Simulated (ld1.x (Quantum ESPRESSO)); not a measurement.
# Pseudopotential generation for aluminium: TM, PBE

Task: generate the file, and judge it by its errors in other configurations, its logarithmic derivatives, its ghosts and its cutoff.

Program: ld1.x (Quantum ESPRESSO) 7.5. Reference atom: PBE, fully relativistic, spherical and spin-unpolarised. All values are calculated.

## 1. The design

The settings as typed:

* element: aluminium (Al, Z = 13)
* type: norm-conserving Troullier–Martins (Kleinman–Bylander form)
* frozen core: [He]
* valence charge: 11
* reference configuration: 2s2 2p6 3s2 3p0.5 (charge +0.5)
* partial waves: 2s (bound): rc 0.50 bohr; 3d channel at 0.05 Ry: rc 1.00 bohr; 2p (bound): rc 0.95 bohr
* occupied shells without a wave: 3p, 3s
* local potential: the p channel
* core correction: a·sin(br)/r model core inside 0.25 bohr

An earlier all-electron run gives the scale for the radii.

All-electron outer shells of the reference configuration (PBE, scalar-relativistic, ld1.x):

| shell | level (eV) | outermost node (bohr) | outermost maximum (bohr) |
| --- | --- | --- | --- |
| 1s | -1515.03 | – | 0.08 |
| 2s | -112.00 | 0.16 | 0.50 |
| 2p | -73.49 | – | 0.43 |
| 3s | -11.09 | 0.80 | 2.06 |
| 3p | -5.70 | 0.81 | 2.52 |
| 3d | -0.92 | – | 5.60 |

## 2. The generation run

Contents of Al.in:

```
 &input
   title='Al', zed=13., rel=2, dft='PBE', iswitch=3,
   config='[Ne] 3s2 3p0.5 3d-2', rel_dist='average',
   nld=5, rlderiv=1.10, eminld=-10.0, emaxld=5.0, deld=0.04
 /
 &inputp
   pseudotype=2, tm=.true., lloc=1,
   nlcc=.true., rcore=0.25,
   file_pseudopw='Al.UPF', file_wfcaegen='ae.wfc', file_wfcncgen='nc.wfc', file_beta='beta', file_chi='chi'
 /
3
2S  1  0   2.00   0.00  0.50  0.50  0.0
3D  3  2  -2.00   0.05  1.00  1.00  0.0
2P  2  1   6.00   0.00  0.95  0.95  0.0
 &test
   configts(1)='2s2 2p6 3s2 3p0.5'
 /
```

On the command line:

```sh
$ ld1.x < Al.in > Al.out
```

The output, Al.out (without the banner and most projector matrices):

```text
     Program LD1 v.7.5
     --------------------------- All-electron run ----------------------------

     Al
     dirac relativistic calculation

     atomic number is 13.00
     dft =PBE   lsd =0 sic =0 latt =0  beta=0.20 tr2=1.0E-14
     Exchange-correlation= PBE
                           (   1   4   3   4   0   0   0)
     mesh =1135 r(mesh) = 100.48924 a.u. xmin = -7.00 dx = 0.01250
     1 Ry =  13.60569312 eV, c = 137.03599908

     n l j   nl                  e(Ry)          e(Ha)          e(eV)
     Spin orbit split results
     1 0 0.5 1S 1( 2.00)      -111.3458       -55.6729     -1514.9369
     2 0 0.5 2S 1( 2.00)        -8.2315        -4.1157      -111.9952
     2 1 0.5 2P 1( 2.00)        -5.4221        -2.7111       -73.7715
     2 1 1.5 2P 1( 4.00)        -5.3897        -2.6948       -73.3301
     3 0 0.5 3S 1( 2.00)        -0.8154        -0.4077       -11.0935
     3 1 0.5 3P 1( 0.17)        -0.4200        -0.2100        -5.7142
     3 1 1.5 3P 1( 0.33)        -0.4185        -0.2093        -5.6943
     Averaged results
     1 0     1S 1( 2.00)      -111.3458       -55.6729     -1514.9369
     2 0     2S 1( 2.00)        -8.2315        -4.1157      -111.9952
     2 1     2P 1( 6.00)        -5.4005        -2.7002       -73.4772
     3 0     3S 1( 2.00)        -0.8154        -0.4077       -11.0935
     3 1     3P 1( 0.50)        -0.4190        -0.2095        -5.7009

     final scf error:  6.2E-15 reached in  27 iterations

     Etot =    -485.217838 Ry,    -242.608919 Ha,   -6601.724999 eV

     Ekin =     486.292261 Ry,     243.146131 Ha,    6616.343276 eV
     Encl =   -1157.276512 Ry,    -578.638256 Ha,  -15745.549087 eV
     Eh   =     222.461610 Ry,     111.230805 Ha,    3026.744392 eV
     Exc  =     -36.695196 Ry,     -18.347598 Ha,    -499.263580 eV

     normalization and overlap integrals

     s(1S/1S) =  1.000000  <r> =   0.1202  <r2> =    0.0195  r(max) =   0.0779
     s(2S/2S) =  1.000000  <r> =   0.6259  <r2> =    0.4699  r(max) =   0.4954
     s(2P/2P) =  1.000000  <r> =   0.6018  <r2> =    0.4607  r(max) =   0.4264
     s(2P/2P) =  1.000000  <r> =   0.6040  <r2> =    0.4640  r(max) =   0.4317
     s(3S/3S) =  1.000000  <r> =   2.4609  <r2> =    7.0255  r(max) =   2.0597
     s(3P/3P) =  1.000000  <r> =   3.1293  <r2> =   11.5780  r(max) =   2.5157
     s(3P/3P) =  1.000000  <r> =   3.1365  <r2> =   11.6304  r(max) =   2.5157

     ------------------------ End of All-electron run ------------------------

     --------------------- Generating NC pseudopotential ---------------------

      Generating local pot.: lloc=1, j= 0.50, matching radius rcloc =   0.9500

      Generating local pot.: lloc=1, j= 1.50, matching radius rcloc =   0.9500

      Computing core charge for nlcc:

       r > 0.25 : true rho core
       r < 0.25 : rho core = a sin(br)/r    a=  15.47  b=  10.40

      Integrated core pseudo-charge :   2.99

     Fully relativistic calculation: |psi|^2

     Wfc 2S LC norm =  0.99971351 SC norm =  0.00028291 missing  0.00000358

      Wfc   2S  rcut= 0.502  Using Troullier-Martins method

      Wfc   3D  rcut= 1.010  Using Troullier-Martins method

      Wfc   3D  rcut= 1.010  Using Troullier-Martins method

     ------------------- End of pseudopotential generation -------------------

     [... the all-electron block is printed once more ...]


     Computing logarithmic derivative in   1.09562
     Computing logarithmic derivative in   1.09562
     Computing the partial wave expansion
     R is outside the sphere for l=    0 j= 0.50
       no projector for channel:   1
       no projector for channel:   1
     R is outside the sphere for l=    2 j= 1.50
     R is outside the sphere for l=    2 j= 2.50

     ---------------------- Testing the pseudopotential ----------------------

     Al
     dirac relativistic calculation

     atomic number is 13.00   valence charge is 11.00
     dft =PBE   lsd =0 sic =0 latt =0  beta=0.20 tr2=1.0E-14
     mesh =1135 r(mesh) = 100.48924 xmin = -7.00 dx = 0.01250

     n l  j  nl             e AE (Ry)       e PS (Ry)    De AE-PS (Ry)
     1 0 0.5 2S   1( 2.00)       -8.23149       -8.23191        0.00042
     2 1 0.5 2P   1( 2.00)       -5.42211       -5.40047       -0.02164  !
     2 1 1.5 2P   1( 4.00)       -5.38966       -5.40047        0.01081  !
     2 0 0.5 3S   1( 2.00)       -0.81536       -0.79744       -0.01792  !
     3 1 0.5 3P   1( 0.17)       -0.41998       -0.40824       -0.01175  !
     3 1 1.5 3P   1( 0.33)       -0.41852       -0.40824       -0.01028  !

     eps = 7.6E-15  iter = 17

     Etot =    -485.217838 Ry,    -242.608919 Ha,   -6601.724999 eV
     Etotps =  -162.368082 Ry,     -81.184041 Ha,   -2209.130293 eV

     Ekin =     111.760080 Ry,      55.880040 Ha,    1520.573353 eV
     Encl =    -379.741832 Ry,    -189.870916 Ha,   -5166.650827 eV
     Ehrt =     114.429679 Ry,      57.214840 Ha,    1556.895100 eV
     Ecxc =     -22.989485 Ry,     -11.494742 Ha,    -312.787872 eV
     (Ecc =      -2.595724 Ry,      -1.297862 Ha,     -35.316624 eV)
     Epseu=      14.173475 Ry,       7.086738 Ha,     192.839955 eV

     ---------------------- End of pseudopotential test ----------------------
```

It took 1.2 s on 1 thread, shared host. This counts the later configuration tests of the new file too.

(Continued in part 2 of 2.)
